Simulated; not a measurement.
# ZnTe2O3: one candidate of a structure search, part 3 of 4

The task: take a trial cell of ZnTe2O3 to zero force and stress.

DFT PBE, scalar-relativistic, plane waves, PAW.

### 4 Another rough relaxation

The end of the coarse run is made exact in the group found at a tolerance of 0.06 Å and reduced to its primitive cell.

The input, input.yaml:

```yaml
crystal:
  lattice:
    - [6.2312032783, 0.0, 0.0]
    - [-3.1156016391, 5.3963803351, 0.0]
    - [0.0, 0.0, 3.1074473709]
  atoms:
    - { symbol: Zn, position: [0.0, 0.0, 0.5] }
    - { symbol: Te, position: [0.3333333333, 0.6666666667, 0.0] }
    - { symbol: Te, position: [0.6666666667, 0.3333333333, 0.0] }
    - { symbol: O, position: [0.5, 0.0, 0.5] }
    - { symbol: O, position: [0.0, 0.5, 0.5] }
    - { symbol: O, position: [0.5, 0.5, 0.5] }
basis:
  ecutwfc: 420
kpoints:
  mp_grid: { grid: [3, 3, 6] }
hamiltonian:
  xc: pbe
scf:
  occupations: { method: gaussian, width: 0.1 }
  lower_state_search: "off"
output:
  forces: true
  stress: true
  eigenvalues: true
relax:
  adjacent_minimum: "off"
  f_tol: 0.04
  max_steps: 70
  cell: { stress_tol: 0.4 }
```

Launch:

```sh
$ dft run input.yaml --threads 1 --pin off --max-ram 2560MiB --backend cpu --events-out ev --progress --plain --runs-dir out
```

Log:

```text
Warning: RAYON_NUM_THREADS=1 ignored (pool sized by the plan → 1); use --threads N
Engine: dft, aarch64-unknown-linux-gnu
Pseudopotentials: kind: paw
Pseudopotential: Zn, paw, valence charge 12, recommended cutoff 420 eV (normal), Zn.paw
Pseudopotential: Te, paw, valence charge 16, recommended cutoff 420 eV (normal), Te.paw
Pseudopotential: O, paw, valence charge 6, recommended cutoff 420 eV (normal), O.paw
Functional definition: PBE
  parameter kappa = 0.804
  parameter beta = 0.06672455060314922
  exchange = pbe_x(kappa = kappa, mu = beta*pi^2/3)
  correlation = pbe_c(beta = beta)
Crystal: 6 atoms, lattice volume = 104.491 Å³
Basis set: ecut = 420 eV, 2051 PW (Γ), exchange–correlation on 90×90×48 points (8 copies of the dense FFT grid, shifted against one another)
Bands: 38, of which v1, the nominal top of the filled ones, is band 31 counted from 1 (30 counted from 0)
Symmetry: 24 space group operations
Space group: P6/mmm (ITA 191), of the structure as read, at distance tolerance 4.7e-5 Å
k-points: 12 of 54
Non-local potential: Zn, projectors of the file, l = 0: 2, l = 1: 2, l = 2: 3, l = 3: 1
Non-local potential: Te, projectors of the file, l = 0: 2, l = 1: 2, l = 2: 2, l = 3: 2
Non-local potential: O, projectors of the file, l = 0: 2, l = 1: 2, l = 2: 1
PAW form: soft (Blöchl's): semilocal exchange-correlation on the pseudo side does not see the compensation charge
PAW one-centre angular grid: Zn, 590 points (default); XC on 64 Gauss nodes
PAW one-centre angular grid: Te, 590 points (default); XC on 64 Gauss nodes
PAW one-centre angular grid: O, 110 points (default); XC on 64 Gauss nodes
Initial density: superposition of atomic densities (neutral atoms: chi_scale 0, normalization atom), corrected by the library's trained network
Initial wavefunctions: pseudopotential atomic-orbital guess
Functional: x = pbe(κ = 0.804, μ = 0.2195149727645171), c = pbe(β = 0.06672455060314922)
SCF iter   1: F=—  HF=-18973.649149 eV  |F-HF|=—  |Δ(HF+E_count)|=         —  Δρ=5.07e-3  dr2=2.94e-2  ethr=1.77e-3  ⟨swp⟩=6.6  Hψ=1984  notcnv=0
preconditioner: auto → Kerker (q_TF=auto, 2.501 Å⁻¹)  [metal: Δε(μ)=0.065 eV  Ē_g=9.917 eV  σ=0.100 eV  W_gap=0.34  n_scr=32 (ndim 8)  ℏωp=23.5 eV  f_vac=0.000  D(μ)=4.38/eV (n_scr^D=32)]
SCF iter   2: F=—  HF=-18973.645070 eV  |F-HF|=—  |Δ(HF+E_count)|=   4.08e-3  Δρ=2.81e-3  dr2=9.36e-3  ethr=4.75e-5  ⟨swp⟩=1.8  Hψ=609  notcnv=0
SCF iter   3: F=—  HF=-18973.644939 eV  |F-HF|=—  |Δ(HF+E_count)|=   1.31e-4  Δρ=1.33e-3  dr2=2.12e-3  ethr=1.51e-5  ⟨swp⟩=2.0  Hψ=595  notcnv=0
SCF iter   4: F=—  HF=-18973.644226 eV  |F-HF|=—  |Δ(HF+E_count)|=   7.13e-4  Δρ=5.90e-4  dr2=3.39e-4  ethr=3.42e-6  ⟨swp⟩=2.0  Hψ=591  notcnv=0
SCF iter   5: F=—  HF=-18973.644313 eV  |F-HF|=—  |Δ(HF+E_count)|=   8.71e-5  Δρ=1.80e-4  dr2=5.71e-5  ethr=5.47e-7  ⟨swp⟩=2.2  Hψ=711  notcnv=0
SCF iter   6: F=—  HF=-18973.644327 eV  |F-HF|=—  |Δ(HF+E_count)|=   1.39e-5  Δρ=8.50e-5  dr2=1.24e-5  ethr=9.20e-8  ⟨swp⟩=2.7  Hψ=883  notcnv=0
SCF iter   7: F=—  HF=-18973.644331 eV  |F-HF|=—  |Δ(HF+E_count)|=   4.50e-6  Δρ=2.31e-5  dr2=5.27e-7  ethr=1.99e-8  ⟨swp⟩=2.5  Hψ=654  notcnv=0
SCF iter   8: F=-18973.644332 eV  HF=-18973.644332 eV  |F-HF|=2.81e-8  |Δ(HF+E_count)|=   2.11e-7  Δρ=7.14e-6  dr2=4.69e-8  ethr=1.61e-10  ⟨swp⟩=9.7  Hψ=2120  notcnv=0
SCF 1 converged in 8 iterations: F = -18973.644332 eV  dr2 = 4.69e-8
relax step   1: F+E_penalty+E_count = -18973.64433166 eV  Δ(F+E_penalty+E_count) = +0.000e0 eV  max|allowed force component| = 6.264e-18 eV/Å  Δτ_max = 0.0000 Å  P = +0.095 GPa  Ω = 104.491 Å³  (8 SCF iters, dr2 threshold 1.00e-7 eV, accepted)
Initial density: handed on by an earlier stage of this run
Initial wavefunctions: pseudopotential atomic-orbital guess (no wavefunctions were taken with the density)
iter 1 solved again at ethr=5.93e-8 eV; its pass at ethr=3.10e-3 eV (dr2=3.68e-5 eV) is discarded
SCF iter   1: F=—  HF=-18973.644329 eV  |F-HF|=—  |Δ(HF+E_count)|=         —  Δρ=7.12e-6  dr2=4.59e-8  ethr=5.93e-8  ⟨swp⟩=3.8  Hψ=3180  notcnv=0
preconditioner: auto → Kerker (q_TF=auto, 2.501 Å⁻¹)  [metal: Δε(μ)=0.057 eV  Ē_g=9.962 eV  σ=0.100 eV  W_gap=0.31  n_scr=32 (ndim 8)  ℏωp=23.5 eV  f_vac=0.000  D(μ)=4.53/eV (n_scr^D=32)]
SCF iter   2: F=—  HF=-18973.644332 eV  |F-HF|=—  |Δ(HF+E_count)|=   2.33e-6  Δρ=3.21e-6  dr2=1.25e-8  ethr=7.40e-11  ⟨swp⟩=2.6  Hψ=868  notcnv=0
SCF iter   3: F=—  HF=-18973.644332 eV  |F-HF|=—  |Δ(HF+E_count)|=   2.27e-9  Δρ=1.72e-6  dr2=4.81e-9  ethr=2.02e-11  ⟨swp⟩=2.0  Hψ=555  notcnv=0
iter 4 did not close the SCF: its close was put off for the readings that it lacked (scf_convergence_deferred on its scf_iter line)
SCF iter   4: F=-18973.644332 eV  HF=-18973.644332 eV  |F-HF|=9.46e-11  |Δ(HF+E_count)|=   1.53e-9  Δρ=1.09e-6  dr2=1.32e-9  ethr=7.76e-12  ⟨swp⟩=2.0  Hψ=623  notcnv=0
iter 5 did not close the SCF: its close was put off for the readings that it lacked (scf_convergence_deferred on its scf_iter line)
SCF iter   5: F=-18973.644332 eV  HF=-18973.644332 eV  |F-HF|=2.91e-11  |Δ(HF+E_count)|=  4.07e-10  Δρ=2.56e-7  dr2=9.55e-11  ethr=2.14e-12  ⟨swp⟩=2.0  Hψ=640  notcnv=0
SCF iter   6: F=-18973.644332 eV  HF=-18973.644332 eV  |F-HF|=3.64e-12  |Δ(HF+E_count)|=  4.73e-11  Δρ=1.12e-7  dr2=1.52e-11  ethr=1.00e-12  ⟨swp⟩=2.8  Hψ=1365  notcnv=0
SCF 2 converged in 6 iterations: F = -18973.644332 eV  dr2 = 1.52e-11
relax step   2: F+E_penalty+E_count = -18973.64433168 eV  Δ(F+E_penalty+E_count) = -2.640e-8 eV  max|allowed force component| = 5.782e-18 eV/Å  Δτ_max = 0.0000 Å  P = +0.095 GPa  Ω = 104.491 Å³  stress off target by 2.29e-1 GPa  SCF on the basis re-selected at this cell (its energy is not comparable with the rows above)  (6 SCF iters)
basis re-selected at this cell: Δ(F+E_penalty+E_count) = -2.640e-8 eV, ΔP = -0.000 GPa vs the last step (what re-selecting the basis moved, of the pressure what is left beyond the Pulay correction that the steps carried, after the strain that the cell walked since its last selection, with what the two solves' SCF thresholds leave and, on support functions, any second-order correction that the steps lacked; it is no measure of the basis error at this ecutwfc). This SCF's stress stands 2.29e-1 GPa from its target on what of the cell is left free (relax.cell.stress_tol is 4.00e-1 GPa) and its largest allowed force component is 5.78e-18 eV/Å (relax.f_tol is 4.00e-2 eV/Å): within both
SCF converged after 6 iterations
Free energy (F): -18973.644332 eV
Harris-Foulkes:  -18973.644332 eV  (|F-HF|=3.64e-12)
Internal energy: -18973.621676 eV  (E = F + TS)
E sigma→0 (E₀):  -18973.633004 eV
Entropy (-TS):   -0.022655 eV (-3.776 meV/atom)
Fermi energy:    9.245751 eV
--- Per-component energies (eV) ---
  E_band       = -516.587772
  E_kinetic    = 1008.236703
  E_local      = -5179.605613  (includes V_loc(G=0)·N_el)
  E_nonlocal   = 135.674836
  E_hartree    = 2657.179547
  E_xc         = -604.273804
  E_vxc        = -538.420154  (∫ρ·V_xc dr)
  E_paw        = -11621.270169  (= ΣΔE_a)
  E_vpaw       = -1256.838821  (= ΣTr[D̂ρ^β])
  E_aug_tail   = 0.005987  (compensation charges beyond the density's cutoff)
  E_ewald      = -5369.569163
  E_smearing   = -0.022655  (= −TS)
  E_closure    = 0.000000  (closes the sum)
  Σ components = -18973.644332   (vs F -18973.644332, Δ=0.00e0)
--- Forces (eV/Å), atoms counted from 1 ---
  atom   1  Zn     0.00000000    -0.00000000     0.00000000
  atom   2  Te    -0.00000000     0.00000000     0.00000000
  atom   3  Te     0.00000000    -0.00000000     0.00000000
  atom   4  O     -0.00000000     0.00000000     0.00000000
  atom   5  O      0.00000000     0.00000000     0.00000000
  atom   6  O      0.00000000     0.00000000     0.00000000
  max |Σ_I F_I| component: 1.16e-18 eV/Å
--- Stress (GPa, compression-positive) ---
        0.229317       0.000000       0.000000
        0.000000       0.229317       0.000000
        0.000000       0.000000      -0.174877
  P = ⅓ Tr σ = 0.0946 GPa (0.946 kbar)
--- Band table (eV; the first three rows and the last of 12) ---
  k-point 0: bands = ["-29.5299", "-29.5247", "-29.4426", "-29.4426", "-29.4387", "-29.4387", "-29.4368", "-29.4368", "-29.4293", "-29.4293", "-10.9478", "-9.6544", "-9.6544", "-4.4859", "-0.9020", "2.5771", "2.5771", "2.6616", "2.7951", "2.7951", "2.9402", "2.9402", "4.3011", "5.3737", "5.3737", "5.5984", "5.5984", "5.8641", "6.2536", "7.7339", "7.7339", "8.0637", "11.3239", "11.3955", "11.3955", "14.2105", "14.2105", "14.4511"]
  k-point 1: bands = ["-29.5093", "-29.5040", "-29.4498", "-29.4498", "-29.4451", "-29.4451", "-29.4358", "-29.4358", "-29.4287", "-29.4287", "-10.7303", "-9.5401", "-9.5401", "-4.0616", "-1.5588", "2.7623", "2.8007", "2.8007", "2.8238", "2.8238", "2.9993", "2.9993", "4.2066", "4.2066", "4.6476", "5.4815", "5.4815", "5.8229", "6.2593", "6.3258", "9.1936", "9.1936", "10.8391", "10.8391", "12.0874", "12.2695", "14.2003", "14.2003"]
  k-point 2: bands = ["-29.4681", "-29.4638", "-29.4638", "-29.4625", "-29.4577", "-29.4577", "-29.4342", "-29.4342", "-29.4274", "-29.4274", "-10.2194", "-9.2966", "-9.2966", "-2.8385", "-2.8048", "2.4917", "2.6290", "2.6290", "2.7901", "2.7901", "2.8306", "2.8306", "2.9458", "3.8634", "3.8634", "5.5783", "5.7038", "5.7038", "6.4769", "7.5056", "9.3070", "9.3070", "9.5758", "11.0584", "11.0584", "12.8269", "13.0066", "14.7637"]
  k-point 11: bands = ["-29.4711", "-29.4674", "-29.4674", "-29.4637", "-29.4453", "-29.4453", "-29.4360", "-29.4294", "-29.4294", "-29.4243", "-9.5628", "-9.5628", "-9.1682", "-2.6751", "-2.6751", "1.7952", "1.7952", "1.9399", "2.7618", "2.7618", "2.8156", "2.8156", "2.9903", "4.5858", "4.5858", "4.9617", "5.1641", "5.9678", "5.9678", "9.2134", "9.2142", "10.0302", "10.4154", "10.4154", "10.6845", "10.6845", "12.6561", "14.7666"]
--- Relaxed structure (1 steps of the walk, 1 accepted, 1 SCFs on fresh bases) ---
  F+E_penalty+E_count = -18973.64433168 eV   max|allowed force component| = 5.782e-18 eV/Å   (the final SCF, on the basis selected at the relaxed cell)
  cell:  # Å, volume = 104.4908 Å³
    - [6.231203278269588, -2.886738511985129e-11, 0.0]
    - [-3.115601639109794, 5.396380335140771, 0.0]
    - [0.0, 0.0, 3.1074473709]
  atoms:
    - { symbol: Zn, position: [0.0, 0.0, 0.4999999999999999] }
    - { symbol: Te, position: [0.33333333333333326, 0.6666666666666666, 0.0] }
    - { symbol: Te, position: [0.6666666666666669, 0.33333333333333326, 0.0] }
    - { symbol: O, position: [0.4999999999999999, 0.0, 0.4999999999999999] }
    - { symbol: O, position: [0.0, 0.4999999999999999, 0.4999999999999999] }
    - { symbol: O, position: [0.5, 0.49999999999999994, 0.4999999999999999] }
```

Wall time 7.3 s (1 thread of Arm Neoverse V1, shared host); peak memory 0.39 GiB.

Relaxation path:

```
step  energy from step 1 (eV/cell)  largest force component (eV/Å)  pressure (GPa)  volume (Å³)
   1                        0.0000                          0.0000            0.09       104.49
   2                        0.0000                          0.0000            0.09       104.49
```

Step 1 is the start. Step 2 repeats the geometry before it on a plane-wave basis chosen anew for that cell, so its energy need not be comparable with the rows above.

|  | before | after | change |
| --- | --- | --- | --- |
| a (Å) | 6.231 | 6.231 | 0.0 % |
| b (Å) | 6.231 | 6.231 | 0.0 % |
| c (Å) | 3.107 | 3.107 | 0.0 % |
| volume (Å³/atom) | 17.42 | 17.42 | 0.0 % |
| shortest distance (Å) | 2.377 | 2.377 | 0.0 % |
| space group (0.01 Å) | P6/mmm | P6/mmm | same |

Forces and stress were held to the start's 24 operations: a distortion of lower symmetry was not tested.

(Continued in part 4 of 4.)
